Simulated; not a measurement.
**Mn3Cu: magnetic states**

The task, for Mn3Cu: find which magnetic order is lowest.

Method: DFT PBE, scalar-relativistic, plane waves, PAW for the base; runs at other levels say so in their headings and inputs.

1 further run of the same task is left out (set aside as unsound or not needed).

### Step 1. The structure to begin with

Symmetry: Fm-3m, No. 225, cubic system. Conventional cell: a = 5.839 Å, b = 5.839 Å, c = 5.839 Å, α = 90.00°, β = 90.00°, γ = 90.00°. Mn (site symmetry -43m) has 4 Mn at 2.53 Å and 4 Cu at 2.53 Å as nearest neighbours. Mn (site symmetry m-3m) is surrounded by 8 Mn at 2.53 Å. Cu (site symmetry m-3m) is surrounded by 8 Mn at 2.53 Å.

Coordinates:

```
CELL_PARAMETERS angstrom
0.00000 2.91961 2.91961
2.91961 0.00000 2.91961
2.91961 2.91961 0.00000
ATOMIC_POSITIONS crystal
Mn 0.25000 0.25000 0.25000
Mn 0.75000 0.75000 0.75000
Mn 0.50000 0.50000 0.50000
Cu 0.00000 0.00000 0.00000
```

This cell was relaxed beforehand with the same method: volume 12.44 Å³/atom, gap on the mesh none (metal), site moments up to 2.7 μB.

The structure is invented: a known structure type filled with these elements, not a reported compound.

### Step 2. Magnetic start with r2SCAN: no spin polarisation

input.yaml reads:

```yaml
crystal:
  lattice:
    - [0.0, 2.9196133284, 2.9196133284]
    - [2.9196133284, 0.0, 2.9196133284]
    - [2.9196133284, 2.9196133284, 0.0]
  atoms:
    - { symbol: Mn, position: [0.25, 0.25, 0.25] }
    - { symbol: Mn, position: [0.75, 0.75, 0.75] }
    - { symbol: Mn, position: [0.5, 0.5, 0.5] }
    - { symbol: Cu, position: [0.0, 0.0, 0.0] }
basis:
  ecutwfc: 500
kpoints:
  mp_grid: { grid: [12, 12, 12] }
hamiltonian:
  xc: r2scan
scf:
  occupations: { method: gaussian, width: 0.1 }
  lower_state_search: "off"
output:
  forces: true
  stress: true
  eigenvalues: true
```

On the command line:

```
dft run input.yaml --threads 1 --pin off --max-ram 2560MiB --backend cpu --events-out ev --progress --plain --runs-dir out
```

The log of the run, cut to the lines that bear on the results:

```text
Warning: RAYON_NUM_THREADS=1 ignored (pool sized by the plan → 1); use --threads N
[...]
Pseudopotentials: kind: paw
Pseudopotential: Mn, paw, valence charge 15, recommended cutoff 500 eV (meta_gga), Mn.paw
Pseudopotential: Cu, paw, valence charge 19, recommended cutoff 500 eV (meta_gga), Cu.paw
Functional definition: r2SCAN
[...]
Crystal: 4 atoms, lattice volume = 49.774 Å³
Basis set: ecut = 500 eV, 1243 PW (Γ), exchange–correlation on 128×128×128 points (64 copies of the dense FFT grid, shifted against one another)
Bands: 39, of which v1, the nominal top of the filled ones, is band 32 counted from 1 (31 counted from 0)
Symmetry: 48 space group operations
Space group: Fm-3m (ITA 225), of the structure as read, at distance tolerance 3.7e-5 Å
k-points: 72 of 1728
[...]
SCF iter   1: F=-18338.581814 eV  HF=-18339.869184 eV  |F-HF|=1.29e0  |Δ(HF+E_count)|=         —  Δρ=5.68e-2  dr2=1.47e0  dr2_τ=8.11e-2  ethr=1.77e-3  ⟨swp⟩=3.3  Hψ=9553  notcnv=0
[...]
SCF iter  11: F=-18339.873821 eV  HF=-18339.873821 eV  |F-HF|=1.86e-8  |Δ(HF+E_count)|=   3.19e-7  Δρ=1.25e-5  dr2=4.81e-8  dr2_τ=8.75e-10  ethr=1.56e-10  ⟨swp⟩=6.3  Hψ=12230  notcnv=0
[...]
SCF converged after 11 iterations
Free energy (F): -18339.873821 eV
[...]
E sigma→0 (E₀):  -18339.858755 eV
Entropy (-TS):   -0.030132 eV (-7.533 meV/atom)
Fermi energy:    16.732966 eV
[...]
--- Forces (eV/Å), atoms counted from 1 ---
  atom   1  Mn    -0.00000000     0.00000000    -0.00000000
  atom   2  Mn    -0.00000000     0.00000000     0.00000000
  atom   3  Mn     0.00000000     0.00000000     0.00000000
  atom   4  Cu    -0.00000000     0.00000000     0.00000000
[...]
--- Stress (GPa, compression-positive) ---
      -28.156235      -0.000000       0.000000
       -0.000000     -28.156235      -0.000000
       -0.000000       0.000000     -28.156235
  P = ⅓ Tr σ = -28.1562 GPa (-281.562 kbar)
--- Band table (eV; the first three rows and the last of 72) ---
[...]
```

Wall time 6.5 s (1 thread of AMD EPYC 9R45 (Zen 5), shared host); peak memory 0.63 GiB.

This run gives -4584.9647 eV/atom at zero smearing, pressure -28.16 GPa and no gap on the mesh.

### Step 3. Magnetic start with r2SCAN: ferromagnetic

Edit input.yaml of step 2 so:

```diff
@@ -6,5 +6,5 @@
   atoms:
-    - { symbol: Mn, position: [0.25, 0.25, 0.25] }
-    - { symbol: Mn, position: [0.75, 0.75, 0.75] }
-    - { symbol: Mn, position: [0.5, 0.5, 0.5] }
+    - { symbol: Mn, position: [0.25, 0.25, 0.25], spin: 4.0 }
+    - { symbol: Mn, position: [0.75, 0.75, 0.75], spin: 4.0 }
+    - { symbol: Mn, position: [0.5, 0.5, 0.5], spin: 4.0 }
     - { symbol: Cu, position: [0.0, 0.0, 0.0] }
@@ -23 +23,4 @@
   eigenvalues: true
+  populations: true
+magnetization:
+  spin_polarized: true
```

On the command line:

```
dft run input.yaml --threads 1 --pin off --max-ram 2560MiB --backend cpu --events-out ev --progress --plain --runs-dir out
```

The log of the run:

```text
Warning: RAYON_NUM_THREADS=1 ignored (pool sized by the plan → 1); use --threads N
Engine: dft, x86_64-unknown-linux-gnu
[... 4 set-up lines as earlier in the session ...]
  parameter k0 = 0.174
  parameter k1 = 0.065
  parameter a1 = 4.9479
  exchange = r2scan_x(k0 = k0, k1 = k1, a1 = a1)
  correlation = r2scan_c
Crystal: 4 atoms, lattice volume = 49.774 Å³
Basis set: ecut = 500 eV, 1243 PW (Γ), exchange–correlation on 128×128×128 points (64 copies of the dense FFT grid, shifted against one another)
Bands: 46, of which v1, the nominal top of the filled ones, is band 32 counted from 1 (31 counted from 0)
[... 2 set-up lines as earlier in the session ...]
Magnetic group: BNS 225.116 (UNI 1618), of the structure as read, at distance tolerance 3.7e-5 Å
k-points: 72 of 1728
Non-local potential: Mn, projectors of the file, l = 0: 3, l = 1: 2, l = 2: 3, l = 3: 1
Non-local potential: Cu, projectors of the file, l = 0: 3, l = 1: 2, l = 2: 3, l = 3: 1
PAW form: soft (Blöchl's): semilocal exchange-correlation on the pseudo side does not see the compensation charge
PAW frozen core: Mn, regenerated for the run's functional (the file was generated under x = pbe(κ = 0.804, μ = 0.2195149727645171), c = pbe(β = 0.06672455060314922))
PAW frozen core: Cu, regenerated for the run's functional (the file was generated under x = pbe(κ = 0.804, μ = 0.2195149727645171), c = pbe(β = 0.06672455060314922))
PAW one-centre angular grid: Mn, 590 points (default); XC on 160 Gauss nodes
PAW one-centre angular grid: Cu, 590 points (default); XC on 160 Gauss nodes
Initial density: superposition of atomic densities (chi_scale 0.1, normalization cell)
Starting moments: Σ|m| = 12 μB on 3 of 4 sites
Initial wavefunctions: pseudopotential atomic-orbital guess
Functional: x = r2scan, c = r2scan; τ floored in thin density (d = 2e-4 eV/Å³)
SCF iter   1: F=-18195.003860 eV  HF=-18347.386304 eV  |F-HF|=1.52e2  |Δ(HF+E_count)|=         —  Δρ=3.53e-1 (↑2.67e-1 ↓3.53e-1)  dr2=1.64e2  dr2_τ=2.81e-1  dr2_m=1.85e0  M=9.109 μB ∫|m|=9.579 μB  β_m=0.30  ethr=3.10e-3  ⟨swp⟩=4.9  Hψ=21472  notcnv=0  defer=64
preconditioner: auto → Kerker (q_TF=auto, 2.845 Å⁻¹)  [metal: Δε(μ)=0.001 eV  Ē_g=8.911 eV  σ=0.100 eV  W_gap=0.01  n_scr=14 (ndim 8)  ℏωp=29.8 eV  f_vac=0.000  D(μ)=8.89/eV (n_scr^D=168)]
spin=Collinear: Kerker preconditioning applied to the charge; magnetization (m = ρ↑ − ρ↓) channel mixes plain (no charge-response kernel on spin).
SCF iter   2: F=-18309.200147 eV  HF=-18350.750256 eV  |F-HF|=4.16e1  |Δ(HF+E_count)|=    3.36e0  Δρ=1.55e-1 (↑1.50e-1 ↓1.55e-1)  dr2=2.61e1  dr2_τ=1.66e-1  dr2_m=1.45e-1  M=11.042 μB ∫|m|=11.343 μB  β_m=0.30  ethr=3.10e-3  ⟨swp⟩=3.8  Hψ=18566  notcnv=0  defer=611  κ⁻¹=1.0e0(r=1)
SCF iter   3: F=-18337.219349 eV  HF=-18342.315287 eV  |F-HF|=5.10e0  |Δ(HF+E_count)|=    8.43e0  Δρ=6.56e-2 (↑6.56e-2 ↓5.66e-2)  dr2=4.25e0  dr2_τ=2.83e-2  dr2_m=3.76e-2  M=11.094 μB ∫|m|=11.453 μB  β_m=0.30  ethr=3.10e-3  ⟨swp⟩=3.0  Hψ=17917  notcnv=0  defer=626  κ⁻¹=1.3e-3(r=2)
SCF iter   4: F=-18341.547216 eV  HF=-18341.792462 eV  |F-HF|=2.45e-1  |Δ(HF+E_count)|=   5.23e-1  Δρ=3.34e-2 (↑1.06e-2 ↓3.34e-2)  dr2=3.34e-1  dr2_τ=3.73e-3  dr2_m=2.00e-1  M=11.123 μB ∫|m|=11.541 μB  β_m=0.30  ethr=3.10e-3  ⟨swp⟩=3.0  Hψ=15212  notcnv=0  defer=633  κ⁻¹=2.0e-4(r=3)
SCF iter   5: F=-18341.899410 eV  HF=-18341.851081 eV  |F-HF|=4.83e-2  |Δ(HF+E_count)|=   5.86e-2  Δρ=1.50e-2 (↑1.21e-2 ↓1.50e-2)  dr2=3.35e-2  dr2_τ=1.12e-3  dr2_m=7.40e-2  M=11.101 μB ∫|m|=11.564 μB  β_m=1.20  ethr=5.22e-4  ⟨swp⟩=2.0  Hψ=9353  notcnv=0  defer=634
Mixer restart at iter 5: flushing history
spin-set hold released at iteration 5 (the charge has settled, or the pull on large starting moments outlasts its swing): the magnetisation degrees of freedom join the quasi-Newton model from the next iteration; the mixer history was flushed
SCF iter   6: F=-18341.940039 eV  HF=-18341.881335 eV  |F-HF|=5.87e-2  |Δ(HF+E_count)|=   3.03e-2  Δρ=1.08e-2 (↑5.56e-3 ↓1.08e-2)  dr2=5.51e-2  dr2_τ=2.86e-4  dr2_m=5.41e-3  M=11.033 μB ∫|m|=11.623 μB  β_m=1.20  ethr=5.23e-5  ⟨swp⟩=2.0  Hψ=12550  notcnv=0  defer=634  κ⁻¹=1.0e0(r=1)
SCF iter   7: F=-18341.960996 eV  HF=-18341.918101 eV  |F-HF|=4.29e-2  |Δ(HF+E_count)|=   3.68e-2  Δρ=5.62e-3 (↑5.49e-3 ↓5.62e-3)  dr2=2.45e-2  dr2_τ=1.40e-4  dr2_m=3.98e-4  M=11.036 μB ∫|m|=11.641 μB  β_m=1.20  ethr=5.23e-5  ⟨swp⟩=2.0  Hψ=8946  notcnv=0  defer=633  κ⁻¹=6.4e-3(r=2)
SCF iter   8: F=-18341.966552 eV  HF=-18341.963070 eV  |F-HF|=3.48e-3  |Δ(HF+E_count)|=   4.50e-2  Δρ=4.49e-3 (↑2.14e-3 ↓4.49e-3)  dr2=1.22e-2  dr2_τ=4.70e-5  dr2_m=9.56e-4  M=11.037 μB ∫|m|=11.673 μB  β_m=1.20  ethr=3.82e-5  ⟨swp⟩=2.0  Hψ=11338  notcnv=0  defer=633  κ⁻¹=2.3e-3(r=3)
SCF iter   9: F=-18341.969462 eV  HF=-18341.971173 eV  |F-HF|=1.71e-3  |Δ(HF+E_count)|=   8.10e-3  Δρ=1.83e-3 (↑1.40e-3 ↓1.83e-3)  dr2=4.06e-3  dr2_τ=1.87e-5  dr2_m=5.61e-5  M=11.043 μB ∫|m|=11.674 μB  β_m=1.20  ethr=1.90e-5  ⟨swp⟩=2.2  Hψ=7651  notcnv=0  defer=633  κ⁻¹=2.2e-3(r=4)
SCF iter  10: F=-18341.970988 eV  HF=-18341.969617 eV  |F-HF|=1.37e-3  |Δ(HF+E_count)|=   1.56e-3  Δρ=8.25e-4 (↑6.80e-4 ↓8.25e-4)  dr2=4.67e-4  dr2_τ=5.94e-6  dr2_m=1.02e-5  M=11.045 μB ∫|m|=11.681 μB  β_m=1.20  ethr=6.34e-6  ⟨swp⟩=2.1  Hψ=8856  notcnv=0  defer=633  κ⁻¹=1.0e-3(r=5)
SCF iter  11: F=-18341.971745 eV  HF=-18341.971331 eV  |F-HF|=4.14e-4  |Δ(HF+E_count)|=   1.71e-3  Δρ=5.65e-4 (↑3.83e-4 ↓5.65e-4)  dr2=1.73e-4  dr2_τ=2.13e-6  dr2_m=1.51e-5  M=11.043 μB ∫|m|=11.678 μB  β_m=1.20  ethr=7.29e-7  ⟨swp⟩=2.0  Hψ=11210  notcnv=0  defer=633  κ⁻¹=2.0e-4(r=6)
SCF iter  12: F=-18341.971804 eV  HF=-18341.971707 eV  |F-HF|=9.69e-5  |Δ(HF+E_count)|=   3.76e-4  Δρ=6.13e-4 (↑3.09e-4 ↓6.13e-4)  dr2=2.33e-4  dr2_τ=9.58e-7  dr2_m=1.37e-5  M=11.042 μB ∫|m|=11.678 μB  β_m=1.20  ethr=2.70e-7  ⟨swp⟩=2.0  Hψ=11035  notcnv=0  defer=633  κ⁻¹=2.5e-5(r=7)
SCF iter  13: F=-18341.971883 eV  HF=-18341.971867 eV  |F-HF|=1.61e-5  |Δ(HF+E_count)|=   1.60e-4  Δρ=1.10e-4 (↑8.28e-5 ↓1.10e-4)  dr2=1.66e-5  dr2_τ=1.40e-7  dr2_m=7.65e-7  M=11.041 μB ∫|m|=11.678 μB  β_m=1.20  ethr=2.70e-7  ⟨swp⟩=2.0  Hψ=10849  notcnv=0  defer=633  κ⁻¹=8.3e-6(r=8)
SCF iter  14: F=-18341.971889 eV  HF=-18341.971868 eV  |F-HF|=2.06e-5  |Δ(HF+E_count)|=   1.04e-6  Δρ=6.94e-5 (↑5.01e-5 ↓6.94e-5)  dr2=3.65e-6  dr2_τ=8.90e-8  dr2_m=2.40e-7  M=11.041 μB ∫|m|=11.678 μB  β_m=1.20  ethr=2.60e-8  ⟨swp⟩=2.0  Hψ=9538  notcnv=0  defer=630  κ⁻¹=5.8e-5(r=8)
SCF iter  15: F=-18341.971889 eV  HF=-18341.971883 eV  |F-HF|=5.93e-6  |Δ(HF+E_count)|=   1.45e-5  Δρ=9.99e-5 (↑4.32e-5 ↓9.99e-5)  dr2=5.60e-6  dr2_τ=2.26e-8  dr2_m=4.95e-7  M=11.041 μB ∫|m|=11.678 μB  β_m=1.20  ethr=5.70e-9  ⟨swp⟩=2.0  Hψ=10622  notcnv=0  defer=630  κ⁻¹=3.5e-5(r=8)
SCF iter  16: F=-18341.971891 eV  HF=-18341.971891 eV  |F-HF|=2.46e-7  |Δ(HF+E_count)|=   8.25e-6  Δρ=1.48e-5 (↑1.10e-5 ↓1.48e-5)  dr2=1.47e-7  dr2_τ=2.54e-9  dr2_m=1.81e-8  M=11.041 μB ∫|m|=11.677 μB  β_m=1.20  ethr=5.70e-9  ⟨swp⟩=2.0  Hψ=10432  notcnv=0  defer=630  κ⁻¹=1.4e-5(r=8)
SCF iter  17: F=-18341.971891 eV  HF=-18341.971891 eV  |F-HF|=1.80e-7  |Δ(HF+E_count)|=   2.49e-7  Δρ=7.70e-6 (↑6.05e-6 ↓7.70e-6)  dr2=2.93e-8  dr2_τ=9.72e-10  dr2_m=2.45e-9  M=11.040 μB ∫|m|=11.677 μB  β_m=1.20  ethr=1.56e-10  ⟨swp⟩=9.8  Hψ=32963  notcnv=0  κ⁻¹=5.4e-6(r=8)
SCF iter  18: F=-18341.971891 eV  HF=-18341.971891 eV  |F-HF|=1.23e-7  |Δ(HF+E_count)|=   8.66e-8  Δρ=4.57e-6 (↑4.57e-6 ↓4.00e-6)  dr2=8.66e-9  dr2_τ=3.68e-10  dr2_m=8.15e-10  M=11.040 μB ∫|m|=11.677 μB  β_m=1.20  ethr=4.59e-11  ⟨swp⟩=4.5  Hψ=21996  notcnv=0  κ⁻¹=7.1e-6(r=8)
SCF iter  19: F=-18341.971891 eV  HF=-18341.971891 eV  |F-HF|=3.59e-8  |Δ(HF+E_count)|=   9.93e-8  Δρ=2.18e-6 (↑2.18e-6 ↓1.53e-6)  dr2=1.88e-9  dr2_τ=5.13e-11  dr2_m=4.47e-10  M=11.040 μB ∫|m|=11.677 μB  ethr=1.35e-11  ⟨swp⟩=5.0  Hψ=24244  notcnv=0
SCF 1 converged in 19 iterations: F = -18341.971891 eV  dr2 = 1.88e-9
this state was not tested for a lower state beside it, because the mixer in use, unlike msr1, does not test its closes by its own steps (another_mixer; see scf.mixing.algorithm and scf.lower_state_search)
SCF converged after 19 iterations
Magnetization: 11.0404 μB (37.5202 up, 26.4798 down)
Absolute magnetization: 11.6849 μB (∫|ρ↑−ρ↓|, with the PAW one-centre terms)
Spin contamination: 0.3260 ħ² per cell (⟨S²⟩ above its minimum at these occupations)
Per-site moments (μB) at R_I (Å): [(3.5196794061874503, 1.0429894660440913), (3.5196794061874495, 1.042989466044091), (3.5924613572559716, 1.042989466044091), (0.20287158343598843, 1.0429894660440913)]
Free energy (F): -18341.971891 eV
Harris-Foulkes:  -18341.971891 eV  (|F-HF|=3.59e-8)
Internal energy: -18341.944131 eV  (E = F + TS)
E sigma→0 (E₀):  -18341.958011 eV
Entropy (-TS):   -0.027760 eV (-6.940 meV/atom)
Fermi energy:    17.355691 eV
--- Per-component energies (eV) ---
  E_band       = -1041.604154
  E_kinetic    = 1212.418371
  E_local      = -9453.498968  (includes V_loc(G=0)·N_el)
  E_nonlocal   = 1136.699745
  E_hartree    = 4035.125090
  E_xc         = -413.236372
  E_vxc        = -609.989327  (∫ρ·V_xc dr)
  E_paw        = -5613.942803  (= ΣΔE_a)
  E_vpaw       = -1439.926549  (= ΣTr[D̂ρ^β])
  E_aug_tail   = 0.000134  (compensation charges beyond the density's cutoff)
  E_vtau       = 42.445669  (kinetic-family band-sum trace: ∫τ·v_τ [+ j·A + Jᵃ·Aᵃ] dr)
  E_ewald      = -9244.359090
  E_core_change = -1.150237  (= ΣΔE_core)
  E_smearing   = -0.027760  (= −TS)
  E_closure    = 0.000000  (closes the sum)
  Σ components = -18341.971891   (vs F -18341.971891, Δ=0.00e0)
--- Forces (eV/Å), atoms counted from 1 ---
  atom   1  Mn     0.00000000     0.00000000    -0.00000000
  atom   2  Mn    -0.00000000     0.00000000    -0.00000000
  atom   3  Mn     0.00000000    -0.00000000     0.00000000
  atom   4  Cu    -0.00000000     0.00000000     0.00000000
  max |Σ_I F_I| component: 2.89e-18 eV/Å
--- Stress (GPa, compression-positive) ---
       18.138925       0.000000       0.000000
       -0.000000      18.138925      -0.000000
       -0.000000      -0.000000      18.138925
  P = ⅓ Tr σ = 18.1389 GPa (181.389 kbar)
--- Band table (eV; the first three rows and the last of 144) ---
  k-point 0 ↑: bands = ["-100.1403", "-66.9962", "-66.9059", "-66.8799", "-55.9284", "-55.9284", "-55.9284", "-34.5493", "-34.5493", "-34.5493", "-34.4429", "-34.4429", "-34.4429", "-34.2929", "-34.2929", "-34.2929", "8.0443", "11.8524", "11.8524", "12.9532", "12.9532", "12.9532", "13.2203", "13.2203", "13.2203", "13.9476", "13.9476", "13.9476", "14.6345", "14.6345", "15.8861", "15.8861", "16.1208", "16.1208", "16.3165", "16.3165", "16.3165", "24.5590", "24.5590", "24.5590", "24.7652", "24.7652", "24.7652", "25.2855", "25.9690", "25.9690"]
  k-point 1 ↑: bands = ["-100.1403", "-66.9947", "-66.9062", "-66.8811", "-55.9284", "-55.9284", "-55.9284", "-34.5529", "-34.5524", "-34.5524", "-34.4401", "-34.4401", "-34.4348", "-34.2976", "-34.2927", "-34.2927", "8.1498", "11.8949", "11.8949", "12.8430", "12.9323", "12.9323", "13.2509", "13.2509", "13.2773", "13.9304", "13.9304", "14.0058", "14.6446", "14.6446", "15.8737", "15.8737", "16.0772", "16.0772", "16.1657", "16.3151", "16.3151", "22.8787", "23.9624", "23.9624", "24.9667", "25.3501", "25.3501", "25.8981", "25.9554", "25.9554"]
  k-point 2 ↑: bands = ["-100.1403", "-66.9904", "-66.9072", "-66.8845", "-55.9284", "-55.9284", "-55.9284", "-34.5600", "-34.5600", "-34.5590", "-34.4332", "-34.4332", "-34.4169", "-34.3102", "-34.2920", "-34.2920", "8.4612", "12.0183", "12.0183", "12.6839", "12.9036", "12.9036", "13.2835", "13.3044", "13.3044", "13.8716", "13.8716", "14.1615", "14.6820", "14.6820", "15.7595", "15.8341", "15.8341", "15.9718", "15.9718", "16.2981", "16.2981", "21.1286", "23.4309", "23.4309", "24.8154", "25.1632", "25.1632", "25.9822", "26.6966", "26.6966"]
  k-point 71 ↓: bands = ["-99.5658", "-61.8866", "-61.8866", "-61.8717", "-55.3674", "-55.3672", "-55.3672", "-29.6288", "-29.5423", "-29.5423", "-29.4608", "-29.3513", "-29.3513", "-29.2672", "-29.2672", "-29.2358", "12.3274", "12.8401", "12.9207", "12.9207", "13.8498", "13.8583", "14.6177", "14.6177", "15.5716", "17.3143", "17.3143", "17.3398", "17.9162", "18.8979", "18.8979", "18.9204", "20.1862", "20.3884", "20.4482", "20.7459", "20.7459", "21.3077", "21.3077", "21.4934", "27.8528", "28.7315", "28.8966", "28.8966", "34.4612", "34.5802"]
--- Löwdin populations: 4 sites ---
  site symbol       q [e]    m [muB]
     0     Mn     14.7455     3.7138
     1     Mn     14.7455     3.7138
     2     Mn     14.7997     3.7667
     3     Cu     18.7341     0.1711
  spilling = 0.015236 (of n_electrons = 64.000000)
```

Wall time 25 s (1 thread of AMD EPYC 9R45 (Zen 5), shared host); peak memory 0.76 GiB.

Read-out: -4585.4895 eV/atom at zero smearing, pressure 18.14 GPa and no gap on the mesh. Site moments in spheres: Mn +3.52 (×2), Mn +3.59, Cu +0.20 μB; cell moment 11.04 μB. The log warns that the state wasn't tested for a lower one.

[end of part 1 of 2]
